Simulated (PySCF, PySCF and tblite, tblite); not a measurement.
# C₅H₇F₃O₂: conformers and averaged spectra, part 2 of 3

PySCF and tblite. Atoms count from 0. Earlier steps stand in the parts before.

## 9. Shieldings, conformer 2: PBE0/pcSseg-1

What the job is given:

```
{"job": {"xc": "PBE0", "basis": "pcSseg-1", "kind": "nmr", "pop": false}, "charge": 0, "multiplicity": 1}
F      1.758531    -0.083110     1.355404
C      1.791339    -0.504905     0.097173
F      2.761684     0.175475    -0.530220
F      2.162606    -1.793121     0.112417
C      0.471566    -0.339045    -0.630269
C     -0.657102    -1.153118     0.004574
O     -1.111038    -0.556893     1.188384
C     -1.507361     0.759276     0.982144
O     -0.474112     1.567436     0.522892
C      0.026995     1.122553    -0.707486
H      0.657318    -0.714304    -1.649303
H     -1.484098    -1.229274    -0.731750
H     -0.327540    -2.171706     0.250510
H     -1.834045     1.160478     1.950041
H     -2.353433     0.784741     0.254238
H     -0.750181     1.206498    -1.495289
H      0.861872     1.781050    -0.983371
```

What it wrote:

```text
coarse grid: 15200 points
cycle   1  E = -643.6946183030  dE =  1.810e+00  |g| = 1.092e+00  |ddm| = 3.620e+00
cycle   2  E = -643.4933484160  dE =  2.013e-01  |g| = 1.589e+00  |ddm| = 1.674e+00
cycle   3  E = -643.8941563431  dE = -4.008e-01  |g| = 8.554e-02  |ddm| = 1.085e+00
cycle   4  E = -643.8952383073  dE = -1.082e-03  |g| = 4.324e-02  |ddm| = 9.063e-02
cycle   5  E = -643.8956365822  dE = -3.983e-04  |g| = 8.542e-03  |ddm| = 3.906e-02
cycle   6  E = -643.8956486242  dE = -1.204e-05  |g| = 2.564e-03  |ddm| = 6.927e-03
cycle   7  E = -643.8956495873  dE = -9.631e-07  |g| = 5.262e-04  |ddm| = 1.792e-03
final grid: 150872 points
cycle   8  E = -643.9943631069  dE = -4.884e-05  |g| = 1.365e-02  |ddm| = 2.956e-02
cycle   9  E = -643.9943299529  dE =  3.315e-05  |g| = 1.959e-02  |ddm| = 1.943e-02
cycle  10  E = -643.9943962270  dE = -6.627e-05  |g| = 9.379e-04  |ddm| = 1.193e-02
cycle  11  E = -643.9943964159  dE = -1.889e-07  |g| = 2.361e-04  |ddm| = 1.195e-03
cycle  12  E = -643.9943964271  dE = -1.117e-08  |g| = 6.587e-05  |ddm| = 2.509e-04
cycle  13  E = -643.9943964277  dE = -6.439e-10  |g| = 2.384e-05  |ddm| = 6.682e-05
converged SCF energy = -643.9943964277

GIAO shielding tensors (ppm)
atom      isotropic    diamagn.    paramagn.     s11        s22        s33       span
  0 F      256.433     475.566    -219.134    181.246    269.756    318.295    137.049
  1 C       52.686     243.695    -191.009     48.395     53.472     56.189      7.794
  2 F      260.565     473.084    -212.518    172.231    260.837    348.628    176.397
  3 F      260.927     473.104    -212.178    172.599    262.035    348.146    175.547
  4 C      144.167     254.180    -110.013    132.865    137.328    162.308     29.443
  5 C      119.375     244.266    -124.891     94.704    108.325    155.096     60.391
  6 O      270.917     395.858    -124.940    185.477    292.234    335.042    149.565
  7 C       89.572     241.849    -152.278     68.006     90.626    110.083     42.077
  8 O      270.904     395.843    -124.939    185.465    292.180    335.066    149.601
  9 C      119.417     244.269    -124.852     94.794    108.337    155.121     60.327
 10 H       30.181      32.081      -1.900     25.969     29.372     35.202      9.233
 11 H       27.713      29.931      -2.218     23.230     27.012     32.897      9.667
 12 H       26.946      29.094      -2.148     23.114     26.612     31.111      7.997
 13 H       26.245      27.179      -0.934     21.969     25.061     31.705      9.736
 14 H       26.825      28.509      -1.683     21.651     26.738     32.086     10.435
 15 H       27.706      29.924      -2.218     23.217     27.005     32.898      9.681
 16 H       26.954      29.089      -2.136     23.117     26.625     31.119      8.002
```

It took 26 s on 1 thread of Arm Neoverse V2, shared host; peak memory 1.1 GiB.

Key values: HOMO -8.14 eV, LUMO 1.04 eV; dipole 3.38 D.

## 10. Single-point energy, conformer 2: PBE0/def2-SVPD

The job, as its differences from that of step 9:

```diff
@@ -1,2 +1,2 @@
-{"job": {"xc": "PBE0", "basis": "pcSseg-1", "kind": "nmr", "pop": false}, "charge": 0, "multiplicity": 1}
+{"job": {"xc": "PBE0", "basis": "def2-SVPD", "kind": "sp"}, "charge": 0, "multiplicity": 1}
 F      1.758531    -0.083110     1.355404
```

What it wrote:

```text
coarse grid: 15200 points
cycle   1  E = -643.3253178408  dE =  1.730e+00  |g| = 1.030e+00  |ddm| = 6.006e+00
cycle   2  E = -643.1290711834  dE =  1.962e-01  |g| = 1.507e+00  |ddm| = 3.256e+00
cycle   3  E = -643.5138678724  dE = -3.848e-01  |g| = 9.006e-02  |ddm| = 1.991e+00
cycle   4  E = -643.5151329177  dE = -1.265e-03  |g| = 4.299e-02  |ddm| = 1.854e-01
cycle   5  E = -643.5155223947  dE = -3.895e-04  |g| = 9.541e-03  |ddm| = 7.236e-02
cycle   6  E = -643.5155370845  dE = -1.469e-05  |g| = 3.087e-03  |ddm| = 1.845e-02
cycle   7  E = -643.5155387040  dE = -1.619e-06  |g| = 4.873e-04  |ddm| = 3.871e-03
final grid: 150872 points
cycle   8  E = -643.6136586536  dE = -5.126e-05  |g| = 1.276e-02  |ddm| = 1.762e-01
cycle   9  E = -643.6136275329  dE =  3.112e-05  |g| = 1.839e-02  |ddm| = 4.021e-02
cycle  10  E = -643.6136893753  dE = -6.184e-05  |g| = 9.301e-04  |ddm| = 2.399e-02
cycle  11  E = -643.6136895760  dE = -2.008e-07  |g| = 2.428e-04  |ddm| = 1.885e-03
cycle  12  E = -643.6136895882  dE = -1.220e-08  |g| = 7.317e-05  |ddm| = 5.422e-04
cycle  13  E = -643.6136895891  dE = -8.497e-10  |g| = 2.776e-05  |ddm| = 1.529e-04
converged SCF energy = -643.6136895891
```

Wall time 19 s (1 thread of Arm Neoverse V2, shared host); peak memory 1.1 GiB.

Key values: HOMO -8.23 eV, LUMO 0.40 eV; dipole 3.45 D.

## 11. Shieldings, conformer 3: PBE0/pcSseg-1

What the job is given:

```
{"job": {"xc": "PBE0", "basis": "pcSseg-1", "kind": "nmr", "pop": false}, "charge": 0, "multiplicity": 1}
F     -2.651023    -1.225276    -0.144631
C     -1.970815    -0.101693     0.107429
F     -2.714860     0.925386    -0.325163
F     -1.868309     0.011449     1.434685
C     -0.621527    -0.112093    -0.568316
C      0.126751     1.211570    -0.343895
O      1.501475     0.983518    -0.509155
C      2.029685     0.192291     0.513990
O      1.111883    -0.750519     0.976122
C      0.290194    -1.238362    -0.049669
H     -0.819656    -0.262651    -1.640575
H     -0.169593     1.973056    -1.076155
H     -0.094825     1.602264     0.667175
H      2.310272     0.798930     1.396621
H      2.932690    -0.288861     0.089708
H      0.893237    -1.635585    -0.886773
H     -0.292575    -2.071393     0.367030
```

What it wrote:

```text
coarse grid: 15200 points
cycle   1  E = -643.6896447068  dE =  1.784e+00  |g| = 1.087e+00  |ddm| = 3.629e+00
cycle   2  E = -643.4929962891  dE =  1.966e-01  |g| = 1.578e+00  |ddm| = 1.574e+00
cycle   3  E = -643.8860710130  dE = -3.931e-01  |g| = 8.009e-02  |ddm| = 1.012e+00
cycle   4  E = -643.8870126908  dE = -9.417e-04  |g| = 3.995e-02  |ddm| = 8.466e-02
cycle   5  E = -643.8873540244  dE = -3.413e-04  |g| = 8.483e-03  |ddm| = 3.708e-02
cycle   6  E = -643.8873670869  dE = -1.306e-05  |g| = 2.366e-03  |ddm| = 7.151e-03
cycle   7  E = -643.8873679898  dE = -9.028e-07  |g| = 6.067e-04  |ddm| = 1.880e-03
final grid: 150872 points
cycle   8  E = -643.9887210883  dE = -5.583e-05  |g| = 1.368e-02  |ddm| = 3.045e-02
cycle   9  E = -643.9886882605  dE =  3.283e-05  |g| = 1.961e-02  |ddm| = 1.968e-02
cycle  10  E = -643.9887543126  dE = -6.605e-05  |g| = 8.287e-04  |ddm| = 1.183e-02
cycle  11  E = -643.9887544506  dE = -1.380e-07  |g| = 2.669e-04  |ddm| = 9.650e-04
cycle  12  E = -643.9887544657  dE = -1.505e-08  |g| = 5.136e-05  |ddm| = 2.567e-04
cycle  13  E = -643.9887544662  dE = -4.784e-10  |g| = 1.575e-05  |ddm| = 5.544e-05
converged SCF energy = -643.9887544662

GIAO shielding tensors (ppm)
atom      isotropic    diamagn.    paramagn.     s11        s22        s33       span
  0 F      260.147     472.704    -212.556    177.090    257.613    345.739    168.648
  1 C       52.437     245.679    -193.242     48.490     51.469     57.353      8.863
  2 F      261.053     473.098    -212.045    174.873    267.024    341.262    166.389
  3 F      270.067     475.934    -205.866    189.387    276.712    344.103    154.716
  4 C      140.129     253.797    -113.668    126.555    138.801    155.030     28.475
  5 C      125.583     245.561    -119.978    100.196    111.057    165.497     65.302
  6 O      301.313     396.517     -95.204    269.830    285.748    348.360     78.530
  7 C       90.063     239.882    -149.819     72.363     86.954    110.871     38.509
  8 O      296.969     397.131    -100.162    264.730    284.870    341.308     76.578
  9 C      125.181     244.661    -119.480    100.702    113.431    161.410     60.708
 10 H       28.960      31.879      -2.919     25.958     28.050     32.872      6.914
 11 H       27.408      29.202      -1.795     22.588     27.651     31.984      9.396
 12 H       27.622      30.370      -2.747     22.909     28.555     31.404      8.495
 13 H       26.254      27.703      -1.448     21.545     25.237     31.982     10.437
 14 H       26.363      27.365      -1.002     21.376     25.428     32.283     10.907
 15 H       27.723      29.955      -2.233     23.164     26.715     33.288     10.124
 16 H       27.400      29.316      -1.916     23.083     27.739     31.378      8.295
```

It took 23 s on 1 thread of Arm Neoverse V2, shared host; peak memory 1.1 GiB.

This run: HOMO -7.67 eV, LUMO 1.24 eV; dipole 1.65 D.

## 12. Single-point energy, conformer 3: PBE0/def2-SVPD

The job, as its differences from that of step 11:

```diff
@@ -1,2 +1,2 @@
-{"job": {"xc": "PBE0", "basis": "pcSseg-1", "kind": "nmr", "pop": false}, "charge": 0, "multiplicity": 1}
+{"job": {"xc": "PBE0", "basis": "def2-SVPD", "kind": "sp"}, "charge": 0, "multiplicity": 1}
 F     -2.651023    -1.225276    -0.144631
```

What it wrote:

```text
coarse grid: 15200 points
cycle   1  E = -643.3214873714  dE =  1.703e+00  |g| = 1.025e+00  |ddm| = 6.230e+00
cycle   2  E = -643.1294761144  dE =  1.920e-01  |g| = 1.495e+00  |ddm| = 2.977e+00
cycle   3  E = -643.5067873310  dE = -3.773e-01  |g| = 8.354e-02  |ddm| = 1.851e+00
cycle   4  E = -643.5078817166  dE = -1.094e-03  |g| = 3.874e-02  |ddm| = 1.933e-01
cycle   5  E = -643.5082041201  dE = -3.224e-04  |g| = 8.791e-03  |ddm| = 6.788e-02
cycle   6  E = -643.5082176298  dE = -1.351e-05  |g| = 2.833e-03  |ddm| = 1.704e-02
cycle   7  E = -643.5082190090  dE = -1.379e-06  |g| = 5.882e-04  |ddm| = 3.847e-03
final grid: 150872 points
cycle   8  E = -643.6090285710  dE = -5.966e-05  |g| = 1.289e-02  |ddm| = 1.802e-01
cycle   9  E = -643.6089972233  dE =  3.135e-05  |g| = 1.858e-02  |ddm| = 3.814e-02
cycle  10  E = -643.6090598162  dE = -6.259e-05  |g| = 8.469e-04  |ddm| = 2.257e-02
cycle  11  E = -643.6090599747  dE = -1.584e-07  |g| = 2.691e-04  |ddm| = 1.804e-03
cycle  12  E = -643.6090599907  dE = -1.606e-08  |g| = 5.814e-05  |ddm| = 5.938e-04
cycle  13  E = -643.6090599913  dE = -6.000e-10  |g| = 2.056e-05  |ddm| = 1.626e-04
converged SCF energy = -643.6090599913
```

Wall time 18 s (1 thread of Arm Neoverse V2, shared host); peak memory 1.1 GiB.

In short: HOMO -7.77 eV, LUMO 0.51 eV; dipole 1.73 D.

## 13. Couplings, conformer 1: B3LYP/pcJ-1+pcSseg-1

What the job is given:

```
{"job": {"xc": "B3LYP", "basis": {"default": "pcSseg-1", "H": "pcJ-1", "F": "pcJ-1"}, "nuclei": ["H", "F", "P", "Si", "B"], "kind": "j"}, "charge": 0, "multiplicity": 1}
F      2.685672     1.104461     0.198107
C      1.974363    -0.016116     0.353949
F      2.709891    -1.029746    -0.114070
F      1.824589    -0.210064     1.671956
C      0.646437     0.072938    -0.352637
C     -0.157738    -1.223009    -0.233940
O     -1.411417    -1.062876    -0.840812
C     -2.115942     0.003558    -0.292634
O     -1.460630     1.218272    -0.462498
C     -0.210314     1.227144     0.171507
H      0.862735     0.253806    -1.417334
H      0.352582    -2.055317    -0.736922
H     -0.272969    -1.486539     0.837617
H     -2.290844    -0.180295     0.793025
H     -3.075078     0.070633    -0.821765
H      0.260491     2.198113    -0.033411
H     -0.328827     1.127063     1.269955
```

What it wrote:

```text
coarse grid: 15200 points
cycle   1  E = -644.3567872608  dE =  1.727e+00  |g| = 1.184e+00  |ddm| = 3.390e+00
cycle   2  E = -644.0182028616  dE =  3.386e-01  |g| = 1.891e+00  |ddm| = 2.043e+00
cycle   3  E = -644.5835158644  dE = -5.653e-01  |g| = 1.039e-01  |ddm| = 1.415e+00
cycle   4  E = -644.5851072541  dE = -1.591e-03  |g| = 5.741e-02  |ddm| = 1.229e-01
cycle   5  E = -644.5858070106  dE = -6.998e-04  |g| = 1.172e-02  |ddm| = 5.244e-02
cycle   6  E = -644.5858297675  dE = -2.276e-05  |g| = 3.186e-03  |ddm| = 8.802e-03
cycle   7  E = -644.5858313794  dE = -1.612e-06  |g| = 6.506e-04  |ddm| = 2.098e-03
final grid: 150872 points
cycle   8  E = -644.6932780845  dE = -1.594e-04  |g| = 9.364e-03  |ddm| = 2.900e-02
cycle   9  E = -644.6932615975  dE =  1.649e-05  |g| = 1.381e-02  |ddm| = 1.366e-02
cycle  10  E = -644.6932925082  dE = -3.091e-05  |g| = 8.498e-04  |ddm| = 8.271e-03
cycle  11  E = -644.6932926246  dE = -1.164e-07  |g| = 4.385e-04  |ddm| = 1.275e-03
cycle  12  E = -644.6932926641  dE = -3.950e-08  |g| = 7.646e-05  |ddm| = 4.446e-04
cycle  13  E = -644.6932926649  dE = -8.592e-10  |g| = 2.706e-05  |ddm| = 6.205e-05
converged SCF energy = -644.6932926649

Indirect spin-spin couplings (Hz)
  i      j    bonds     total        FC       PSO       DSO        SD
  0 F    2 F    2     74.216    43.666   -20.316    -0.263    51.130
  0 F    3 F    2     59.724    41.148   -30.552    -0.188    49.315
  0 F   10 H    3      2.304     2.138     0.101     0.541    -0.477
  0 F   11 H    4     -1.621    -1.124     0.776    -1.180    -0.093
  0 F   12 H    4     -0.869    -0.369     0.773    -1.222    -0.052
  0 F   14 H    6     -0.198    -0.063     0.924    -1.055    -0.004
  0 F   15 H    4      0.525     0.764    -1.525     1.466    -0.180
  2 F    3 F    2     59.958    40.633   -29.975    -0.186    49.487
  2 F   10 H    3      1.567     1.328     0.196     0.476    -0.433
  2 F   11 H    4      0.665     0.936    -1.597     1.508    -0.182
  2 F   14 H    6     -0.186    -0.049     0.924    -1.056    -0.006
  2 F   15 H    4     -1.602    -1.099     0.782    -1.203    -0.082
  2 F   16 H    4     -0.908    -0.416     0.770    -1.203    -0.059
  3 F   10 H    3     19.426    20.198     1.089    -1.884     0.022
  3 F   11 H    4      0.267     0.006     0.794    -0.316    -0.217
  3 F   12 H    4      1.409     1.433    -1.551     1.777    -0.249
  3 F   13 H    6      1.020     1.112    -0.327     0.268    -0.033
  3 F   15 H    4      0.230    -0.024     0.725    -0.254    -0.218
  3 F   16 H    4      1.559     1.628    -1.647     1.829    -0.252
 10 H   11 H    3      5.219     5.111    -0.516     0.624         -
 10 H   12 H    3     11.945    12.264     1.895    -2.214         -
 10 H   13 H    5     -0.344    -0.059     1.292    -1.577         -
 10 H   15 H    3      5.199     5.092    -0.514     0.622         -
 10 H   16 H    3     11.859    12.177     1.894    -2.212         -
 11 H   12 H    2    -12.655   -12.663     1.219    -1.211         -
 11 H   13 H    4     -0.815    -0.530     1.349    -1.635         -
 11 H   14 H    4      0.322     0.608     1.671    -1.957         -
 11 H   15 H    4      2.140     2.387     1.501    -1.748         -
 11 H   16 H    4     -0.718    -0.478     1.224    -1.463         -
 12 H   13 H    4      0.304    -0.008    -1.854     2.166         -
 12 H   14 H    4     -0.897    -0.591     1.368    -1.673         -
 12 H   15 H    4     -0.719    -0.479     1.225    -1.465         -
 13 H   14 H    2     -8.050    -7.959     1.673    -1.764         -
 13 H   15 H    4     -0.815    -0.529     1.351    -1.636         -
 13 H   16 H    4      0.312     0.001    -1.853     2.164         -
 14 H   15 H    4      0.314     0.600     1.671    -1.957         -
 14 H   16 H    4     -0.897    -0.592     1.367    -1.672         -
 15 H   16 H    2    -12.681   -12.689     1.218    -1.210         -
```

Run time: 68 s. Hardware: 1 thread of Arm Neoverse V2, shared host; peak memory 1.2 GiB.

In short: HOMO -7.89 eV, LUMO 1.15 eV; dipole 0.94 D.

(Continued in part 3 of 3.)
